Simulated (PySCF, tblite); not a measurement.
**C3H9BGeN2: geometry, infrared bands and NMR shifts**

Aim: predict the infrared bands and NMR shifts of C3H9BGeN2 (`CB(C)[NH][GeH2][C]#N`).

Programs: tblite 0.8.0 and PySCF 2.14.0, with density-fitted response routines of our own. Each step states its level of theory. These are calculated values for one molecule in the gas phase, unless marked as measured. Atoms are numbered from 0 throughout.

## (1) Starting geometry

16 atoms, charge 0, multiplicity 1; geometry from: force field or distance geometry start.

Bonds of the start (Å): C0–B1 1.60, B1–C2 1.58, B1–N3 1.50, N3–Ge4 1.82, Ge4–C5 1.90, C5–N6 1.17, C0–H7 1.12, C0–H8 1.10, C0–H9 1.13, C2–H10 1.10, C2–H11 1.13, C2–H12 1.10, N3–H13 1.04, Ge4–H14 1.54, Ge4–H15 1.55.

## (2) Geometry optimisation with GFN2-xTB

The job: settings as JSON, then the geometry in Å.

```
{"job": {"kind": "relax", "xc": "GFN2-xTB", "basis": "xTB"}, "charge": 0, "multiplicity": 1}
C     -1.252600    -1.126700    -0.795000
B     -0.600900     0.188300    -0.163000
C     -1.391300     1.548000    -0.343400
N      0.207200     0.090800     1.095200
Ge     1.876500    -0.626300     0.951500
C      2.759500     0.320300    -0.444800
N      3.303300     0.897000    -1.312100
H     -1.793300    -0.850600    -1.732000
H     -0.514100    -1.887300    -1.075000
H     -2.036800    -1.513300    -0.076300
H     -2.158400     1.510100    -1.130000
H     -1.954300     1.684500     0.625400
H     -0.722700     2.408200    -0.523700
H     -0.311200    -0.149200     1.960400
H      1.905000    -2.142100     0.697900
H      2.676500    -0.342700     2.253500
```

Launch:

```
$ OMP_NUM_THREADS=1 python probes_run.py task.json out
```

This one command runs all jobs of the session in turn.

Log:

```text
step      E/eV     max force
  0    -542.82359    3.619
  1    -542.64331   12.096
  2    -543.09609    1.297
  3    -543.15839    0.840
  4    -543.21411    0.477
  5    -543.22635    0.446
  6    -543.25714    0.364
  7    -543.27833    0.546
  8    -543.31181    0.543
  9    -543.34319    0.436
 10    -543.37669    0.439
 11    -543.41027    0.483
 12    -543.44841    0.679
 13    -543.48328    0.584
 14    -543.50841    0.763
 15    -543.52488    1.042
 16    -543.55781    0.447
 17    -543.58728    0.434
 18    -543.61936    0.730
 19    -543.64320    0.456
 20    -543.66410    0.608
 21    -543.68114    0.261
 22    -543.69506    0.269
 23    -543.71860    0.352
 24    -543.73424    0.347
 25    -543.74912    0.295
 26    -543.76172    0.223
 27    -543.77066    0.234
 28    -543.77425    0.584
 29    -543.78014    0.257
 30    -543.78652    0.180
 31    -543.79658    0.280
 32    -543.80435    0.326
 33    -543.80990    0.241
 34    -543.81414    0.143
 35    -543.81929    0.132
 36    -543.82571    0.207
 37    -543.83142    0.208
 38    -543.83581    0.226
 39    -543.84133    0.209
 40    -543.85031    0.231
 41    -543.86153    0.292
 42    -543.86998    0.253
 43    -543.87431    0.190
 44    -543.87883    0.191
 45    -543.88509    0.239
 46    -543.89139    0.189
 47    -543.89597    0.155
 48    -543.89937    0.149
 49    -543.90265    0.175
 50    -543.90637    0.195
 51    -543.91017    0.157
 52    -543.91314    0.126
 53    -543.91595    0.177
 54    -543.91993    0.222
 55    -543.92492    0.220
 56    -543.92920    0.182
 57    -543.93248    0.141
 58    -543.93584    0.156
 59    -543.94090    0.260
 60    -543.94748    0.467
 61    -543.95381    0.401
 62    -543.95847    0.516
 63    -543.95989    0.431
 64    -543.96252    0.202
 65    -543.96422    0.254
 66    -543.96700    0.144
 67    -543.96983    0.113
 68    -543.97240    0.184
 69    -543.97389    0.085
 70    -543.97452    0.382
 71    -543.97564    0.093
 72    -543.97699    0.174
 73    -543.97877    0.323
 74    -543.98030    0.303
 75    -543.98203    0.168
 76    -543.98322    0.081
 77    -543.98418    0.077
 78    -543.98510    0.072
 79    -543.98624    0.077
 80    -543.98755    0.105
 81    -543.98867    0.103
 82    -543.98941    0.081
 83    -543.98993    0.059
 84    -543.99040    0.058
 85    -543.99087    0.115
 86    -543.99131    0.095
 87    -543.99171    0.094
 88    -543.99204    0.040
 89    -543.99227    0.028
 90    -543.99244    0.055
 91    -543.99258    0.054
 92    -543.99270    0.043
 93    -543.99277    0.026
 94    -543.99283    0.024
 95    -543.99289    0.035
 96    -543.99296    0.036
 97    -543.99304    0.026
 98    -543.99311    0.023
 99    -543.99320    0.025
100    -543.99332    0.036
101    -543.99349    0.052
102    -543.99370    0.056
103    -543.99394    0.054
104    -543.99421    0.040
105    -543.99449    0.041
106    -543.99475    0.034
107    -543.99494    0.038
108    -543.99510    0.030
109    -543.99532    0.043
110    -543.99570    0.050
111    -543.99634    0.053
112    -543.99724    0.110
113    -543.99830    0.115
114    -543.99979    0.269
115    -544.00156    0.155
116    -544.00520    0.113
117    -544.00894    0.132
118    -544.01125    0.406
119    -544.01161    0.408
120    -544.01391    0.232
121    -544.01445    0.077
122    -544.01543    0.059
123    -544.01622    0.089
124    -544.01655    0.102
125    -544.01682    0.124
126    -544.01703    0.107
127    -544.01737    0.089
128    -544.01762    0.073
129    -544.01780    0.066
130    -544.01794    0.055
131    -544.01808    0.046
132    -544.01819    0.018
133    -544.01824    0.018
134    -544.01826    0.020
135    -544.01828    0.017
136    -544.01830    0.024
137    -544.01833    0.018
138    -544.01835    0.017
139    -544.01838    0.017
140    -544.01841    0.017
141    -544.01846    0.015
142    -544.01851    0.016
143    -544.01854    0.012
144    -544.01855    0.008
```

Relaxation path: (not every step is listed) (the energy doesn't fall at every step)

| step | energy from step 0 (eV) | largest force (eV/Å) |
| --- | --- | --- |
| 0 | 0.0000 | 3.6190 |
| 1 | 0.1803 | 12.0959 |
| 2 | -0.2725 | 1.2965 |
| 3 | -0.3348 | 0.8402 |
| 4 | -0.3905 | 0.4768 |
| 5 | -0.4028 | 0.4457 |
| 6 | -0.4336 | 0.3642 |
| 7 | -0.4547 | 0.5459 |
| 8 | -0.4882 | 0.5427 |
| 21 | -0.8576 | 0.2606 |
| 34 | -0.9905 | 0.1432 |
| 47 | -1.0724 | 0.1546 |
| 60 | -1.1239 | 0.4674 |
| 73 | -1.1552 | 0.3231 |
| 86 | -1.1677 | 0.0948 |
| 99 | -1.1696 | 0.0253 |
| 112 | -1.1737 | 0.1099 |
| 125 | -1.1932 | 0.1241 |
| 138 | -1.1948 | 0.0166 |
| 139 | -1.1948 | 0.0167 |
| 140 | -1.1948 | 0.0167 |
| 141 | -1.1949 | 0.0153 |
| 142 | -1.1949 | 0.0165 |
| 143 | -1.1950 | 0.0124 |
| 144 | -1.1950 | 0.0082 |

Close pairs (by a distance rule), those that changed most:

| bond | before (Å) | after (Å) | change (Å) |
| --- | --- | --- | --- |
| B1–N3 | 1.499 | 1.408 | -0.091 |
| Ge4–H15 | 1.554 | 1.503 | -0.051 |
| C0–H9 | 1.132 | 1.090 | -0.042 |
| C2–H11 | 1.129 | 1.089 | -0.040 |
| Ge4–H14 | 1.537 | 1.503 | -0.035 |
| C5–N6 | 1.175 | 1.145 | -0.030 |
| C0–H7 | 1.116 | 1.088 | -0.029 |
| N3–H13 | 1.037 | 1.012 | -0.025 |

The final coordinates are the input of the step that follows.

## (3) Harmonic vibrations with GFN2-xTB

The job: settings as JSON, then the geometry in Å.

```
{"job": {"kind": "ir", "xc": "GFN2-xTB", "basis": "xTB"}, "charge": 0, "multiplicity": 1}
C     -0.787640    -0.826224    -1.115855
B     -0.785112     0.309698    -0.017289
C     -1.959874     1.370177     0.081491
N      0.286645     0.376008     0.893131
Ge     1.766073    -0.673656     1.047894
C      2.859778    -0.528379    -0.528441
N      3.519542    -0.448326    -1.460445
H     -1.089608    -0.456269    -2.093141
H      0.191420    -1.298452    -1.227038
H     -1.497638    -1.608630    -0.849373
H     -2.899167     0.987307    -0.309206
H     -2.137680     1.718832     1.097258
H     -1.711498     2.249828    -0.511780
H      0.239468     1.115376     1.582592
H      1.424359    -2.129219     1.196824
H      2.573333    -0.149128     2.201967
```

Log:

```text
mode    cm-1     km/mol
  1      11.3      1.02
  2      49.0      0.46
  3      57.2      2.40
  4      70.5      2.72
  5     139.9      0.75
  6     160.2      7.43
  7     250.1      9.39
  8     256.9      4.28
  9     319.1      2.66
 10     345.5      2.67
 11     374.1     13.29
 12     460.3     27.04
 13     480.2     84.54
 14     581.1     57.16
 15     598.5     58.91
 16     666.1      7.14
 17     698.0    266.08
 18     750.6      1.32
 19     779.9      8.55
 20     789.3    172.81
 21     852.4      1.62
 22     899.4    133.03
 23     918.2      4.43
 24    1098.7     67.40
 25    1239.4     75.69
 26    1320.1    493.81
 27    1385.1     34.14
 28    1394.3      7.67
 29    1475.1      0.50
 30    1489.6      0.64
 31    1497.8      0.34
 32    1504.7      0.62
 33    1949.1    221.45
 34    2005.0    442.39
 35    2338.1     30.29
 36    2963.1     84.34
 37    3005.2      2.40
 38    3007.7     57.42
 39    3021.0     41.73
 40    3033.9     19.45
 41    3042.9     37.30
 42    3386.6      1.83
```

Which atoms move in the most intense modes:

| cm⁻¹ | km/mol | atoms |
| --- | --- | --- |
| 480 | 84.5 | H14 26 %, H15 25 %, C5 15 %, Ge4 15 % |
| 698 | 266.1 | H15 50 %, H14 39 % |
| 789 | 172.8 | H15 49 %, H14 48 % |
| 899 | 133.0 | B1 26 %, H12 17 %, H9 15 % |
| 1320 | 493.8 | B1 59 %, N3 31 % |
| 1949 | 221.4 | H14 54 %, H15 45 % |
| 2005 | 442.4 | H15 53 %, H14 45 % |
| 2963 | 84.3 | H8 93 % |

## (4) Nuclear shieldings: PBE0/pcSseg-1

Same as in step 3 but for these lines:

```diff
@@ -1,2 +1,2 @@
-{"job": {"kind": "ir", "xc": "GFN2-xTB", "basis": "xTB"}, "charge": 0, "multiplicity": 1}
+{"job": {"kind": "nmr", "xc": "PBE0", "basis": "pcSseg-1"}, "charge": 0, "multiplicity": 1}
 C     -0.787640    -0.826224    -1.115855
```

Method: GIAO PBE0/pcSseg-1 NMR shielding, non-relativistic, gas phase.

Log:

```text
coarse grid: 60624 points
cycle   1  E = -2330.1805310387  dE = -4.682e-02  |g| = 1.071e+00  |ddm| = 3.648e+00
cycle   2  E = -2329.9938470138  dE =  1.867e-01  |g| = 1.397e+00  |ddm| = 1.479e+00
cycle   3  E = -2330.2895047590  dE = -2.957e-01  |g| = 4.138e-01  |ddm| = 1.029e+00
cycle   4  E = -2330.3247525673  dE = -3.525e-02  |g| = 8.978e-02  |ddm| = 2.504e-01
cycle   5  E = -2330.3261064239  dE = -1.354e-03  |g| = 2.940e-02  |ddm| = 6.768e-02
cycle   6  E = -2330.3262962128  dE = -1.898e-04  |g| = 4.856e-03  |ddm| = 2.241e-02
cycle   7  E = -2330.3263006521  dE = -4.439e-06  |g| = 1.409e-03  |ddm| = 4.715e-03
final grid: 128208 points
cycle   8  E = -2330.3262721452  dE = -1.290e-07  |g| = 1.358e-03  |ddm| = 3.041e-03
cycle   9  E = -2330.3262720523  dE =  9.289e-08  |g| = 1.553e-03  |ddm| = 2.219e-03
cycle  10  E = -2330.3262725622  dE = -5.099e-07  |g| = 3.301e-04  |ddm| = 1.124e-03
cycle  11  E = -2330.3262725858  dE = -2.364e-08  |g| = 6.997e-05  |ddm| = 2.225e-04
cycle  12  E = -2330.3262725867  dE = -9.463e-10  |g| = 1.347e-05  |ddm| = 4.457e-05
converged SCF energy = -2330.3262725867

GIAO shielding tensors (ppm)
atom      isotropic    diamagn.    paramagn.     s11        s22        s33       span
  0 C      178.637     255.791     -77.153    168.759    177.345    189.809     21.050
  1 B       48.493     191.586    -143.093      6.658     27.708    111.114    104.456
  2 C      179.289     253.421     -74.131    170.249    172.331    195.288     25.039
  3 N      167.933     326.151    -158.218     86.000    205.349    212.449    126.449
  4 Ge    1494.999    2754.405   -1259.406   1415.248   1463.354   1606.396    191.148
  5 C       63.812     263.770    -199.958    -53.056    -46.365    290.857    343.913
  6 N      -92.263     337.917    -430.181   -296.978   -281.651    301.839    598.817
  7 H       30.888      32.367      -1.479     26.958     29.052     36.654      9.696
  8 H       31.121      35.080      -3.959     25.480     31.558     36.324     10.843
  9 H       31.198      31.715      -0.518     27.375     28.823     37.395     10.020
 10 H       31.053      30.741       0.312     26.664     29.855     36.641      9.977
 11 H       31.559      31.263       0.296     27.178     30.265     37.234     10.056
 12 H       31.140      30.877       0.263     27.814     28.554     37.053      9.238
 13 H       28.219      33.654      -5.436     20.403     28.509     35.744     15.341
 14 H       26.632      27.995      -1.364     20.447     21.725     37.723     17.277
 15 H       26.970      26.601       0.369     20.311     22.023     38.575     18.264
```

Run time: 1.9 min. Hardware: 1 thread of Intel Xeon at 2.50GHz, shared host; peak memory 0.97 GiB.

Shifts follow as δ = σ(reference) − σ, with reference shieldings (ppm) from runs at the same level and on the same kind of geometry: 1H TMS 31.72, 13C TMS 186.9, 15N NH3 267.7, 11B BF3·OEt2 100.1, 73Ge GeMe4 1331. The references are single molecules in the gas phase, so shifts against H2O, NH3, PH3, H3PO4 or CFCl3 are not on the usual liquid scales and can be off by tens of ppm. Atoms listed in one row are averaged.

| atoms | environment | σ (ppm) | δ (ppm) |
| --- | --- | --- | --- |
| C5 | nitrile carbon | 63.8 | 123.1 |
| C0, C2 | methyl carbon bonded to B | 179.0 | 8.0 |
| H14, H15 | hydrogen on a germanium bonded to C, N | 26.80 | 4.92 |
| H13 | hydrogen on a nitrogen bonded to B, Ge | 28.22 | 3.50 |
| H7, H8, H9, H10, H11, H12 | hydrogen on a methyl carbon bonded to B | 31.16 | 0.56 |
| B1 | boron bonded to 2 C, N | 48.5 | 51.6 |
| N6 | nitrile nitrogen | -92.3 | 360.0 |
| N3 | nitrogen bonded to B, Ge, H | 167.9 | 99.8 |
| Ge4 | germanium bonded to C, N, 2 H | 1495 | -164 |

The run also stored atomic charges by several schemes (e):

| atoms | Mulliken | IAO | Hirshfeld | ESP fit |
| --- | --- | --- | --- | --- |
| C0, C2 | -0.53 | -0.58 | -0.20 | -0.70 |
| B1 | 0.48 | 0.31 | 0.19 | 0.74 |
| N3 | -0.72 | -0.62 | -0.26 | -0.72 |
| Ge4 | 0.67 | 0.79 | 0.45 | 0.39 |
| C5 | -0.19 | -0.14 | -0.04 | 0.18 |
| N6 | -0.23 | -0.20 | -0.20 | -0.38 |

Mayer bond orders: C0–B1 1.01, B1–C2 1.02, B1–N3 1.22, N3–Ge4 0.88, Ge4–C5 0.76, C5–N6 2.96.

Orbitals, density, ELF and potential are computed afterwards from the orbital file.

Frontier orbitals at PBE0/pcSseg-1, with the share of their density that lies nearest to each atom:

| orbital | energy (eV) | lies on |
| --- | --- | --- |
| HOMO | -8.61 | N3 61 %; B1 9 %; H13, H14 about 7 % each |
| LUMO | -0.48 | C5 24 %; N6 22 %; Ge4 14 % |

ELF in a plane through or near 9 of the atoms.

Ten even steps from ' ' (0.00) to '@' (1.00):
```
                                                        
                                                        
              ....                                      
          ..##@@@@**                                    
        ..@@@@@@@@@@..  ::%%@@++    ++%%##--            
        ==@@@@@@@@@@::  ++@@@@##  ..@@@@@@%%::          
        ..##@@@@@@++----**@@@@++  ::@@@@@@@@--          
          ..++++..--..**##..**==..--%%@@@@**..          
            ::..==**--++##--##**==%%**==**++--..        
          ..----..--..--++****==::%%##**@@@@@@**        
        ..--++**++::::..  ..==--..****##@@@@@@%%..      
        ..--==++==::    ::==%%@@%%--  ::@@@@@@++        
          ::----::    ##@@%%--..++--    ..++==          
          ......    ::@@@@@@--::##**..                  
                    ::@@@@%%++##@@%%==                  
                    ..**##--::**%%##--                  
                              ..::..                    
                                                        
                                                        
                                                        
```
The map spans 11.7 Å across and 9.5 Å up, centred on the molecule. Atoms in the plane (x, y in Å): C0 (0.5, -1.5), B1 (0.8, 0.1), N3 (-0.2, 1.0), Ge4 (-2.0, 0.7), H8 (-0.5, -1.7), H10 (3.1, -0.1), H11 (2.5, 1.6), H13 (0.0, 1.9), H15 (-2.7, 2.1).

log10 of the density (e/Å³) in the same plane.

Values, 10 rows by 14 columns:
```
-4.0 -4.0 -4.0 -4.0 -4.0 -4.0 -4.0 -4.0 -4.0 -4.0 -4.0 -4.0 -4.0 -4.0
-4.0 -4.0 -3.5 -2.8 -2.5 -2.9 -3.4 -3.4 -3.7 -3.6 -3.7 -4.0 -4.0 -4.0
-4.0 -3.7 -2.4 -1.2 -0.8 -1.6 -1.5 -1.2 -2.1 -1.9 -1.7 -2.6 -3.8 -4.0
-4.0 -3.4 -2.1 -0.7 -0.1 -0.5 -0.1  0.1 -1.2 -0.4 -0.2 -1.6 -2.9 -4.0
-4.0 -3.3 -2.1 -0.9  1.0  0.8  0.4  0.5 -0.3  0.1  0.0 -1.2 -2.5 -4.0
-4.0 -3.0 -1.8 -0.8 -0.3 -0.7 -0.9 -0.2  0.3 -0.3  0.1 -0.8 -2.4 -4.0
-4.0 -3.1 -2.0 -1.4 -1.3 -1.4 -0.3  0.3  0.0 -1.2 -1.6 -2.0 -3.2 -4.0
-4.0 -4.0 -2.9 -2.5 -2.4 -1.7 -0.6 -0.3 -0.2 -1.3 -2.7 -3.7 -4.0 -4.0
-4.0 -4.0 -4.0 -4.0 -3.9 -3.0 -2.3 -1.9 -1.7 -2.3 -3.5 -4.0 -4.0 -4.0
-4.0 -4.0 -4.0 -4.0 -4.0 -4.0 -3.9 -3.5 -3.5 -4.0 -4.0 -4.0 -4.0 -4.0
```
The map spans 11.7 Å across and 9.5 Å up, centred on the molecule. Atoms in the plane (x, y in Å): C0 (0.5, -1.5), B1 (0.8, 0.1), N3 (-0.2, 1.0), Ge4 (-2.0, 0.7), H8 (-0.5, -1.7), H10 (3.1, -0.1), H11 (2.5, 1.6), H13 (0.0, 1.9), H15 (-2.7, 2.1).

On the surface of density 0.002 e/bohr³ the electrostatic potential runs from -1.70 V near N6 to 1.88 V near H13.

## (5) Results

| quantity | value |
| --- | --- |
| strongest single infrared mode (GFN2-xTB) | 1320 cm⁻¹, 494 km/mol |
| zero-point energy (GFN2-xTB) | 72.4 kcal/mol |
| 13C shifts against TMS (PBE0/pcSseg-1, means over atoms taken as alike) | 123.1, 8.0 ppm |
| 1H shifts against TMS (PBE0/pcSseg-1, means over atoms taken as alike) | 4.92, 3.50, 0.56 ppm |
| 11B shifts against BF3·OEt2 (PBE0/pcSseg-1) | 51.6 ppm |
| 15N shifts against NH3 (PBE0/pcSseg-1) | 360.0, 99.8 ppm |
| 73Ge shifts against GeMe4 (PBE0/pcSseg-1) | -164 ppm |
| surface potential, least and greatest | -1.70 V and 1.88 V |

**Reading.** The optimisation took 144 steps and gained 1.195 eV; among the close pairs (by a distance rule), B1–N3 changed most, from 1.499 to 1.408 Å. No mode is imaginary among the 42: a minimum at this level. The strongest single mode, at 1320 cm⁻¹, moves mainly B1 and N3. Unscaled tight-binding wavenumbers are off by several per cent, some by more. Its intensities can rank the bands wrongly. C5 (nitrile carbon) lies farthest downfield among carbon, at 123.1 ppm; C≡N carbons fall here, among the sp2 signals but without a proton. At PBE0/pcSseg-1: The largest span, 599 ppm, is at N6, where the paramagnetic term is -430 ppm. At PBE0/pcSseg-1, counted by nearest atom on the grid, the HOMO lies on N3 61 %; B1 9 %, the LUMO on C5 24 %; N6 22 %. Spin-orbit coupling is left out, which matters for shieldings and couplings at and beside the heavy atoms.
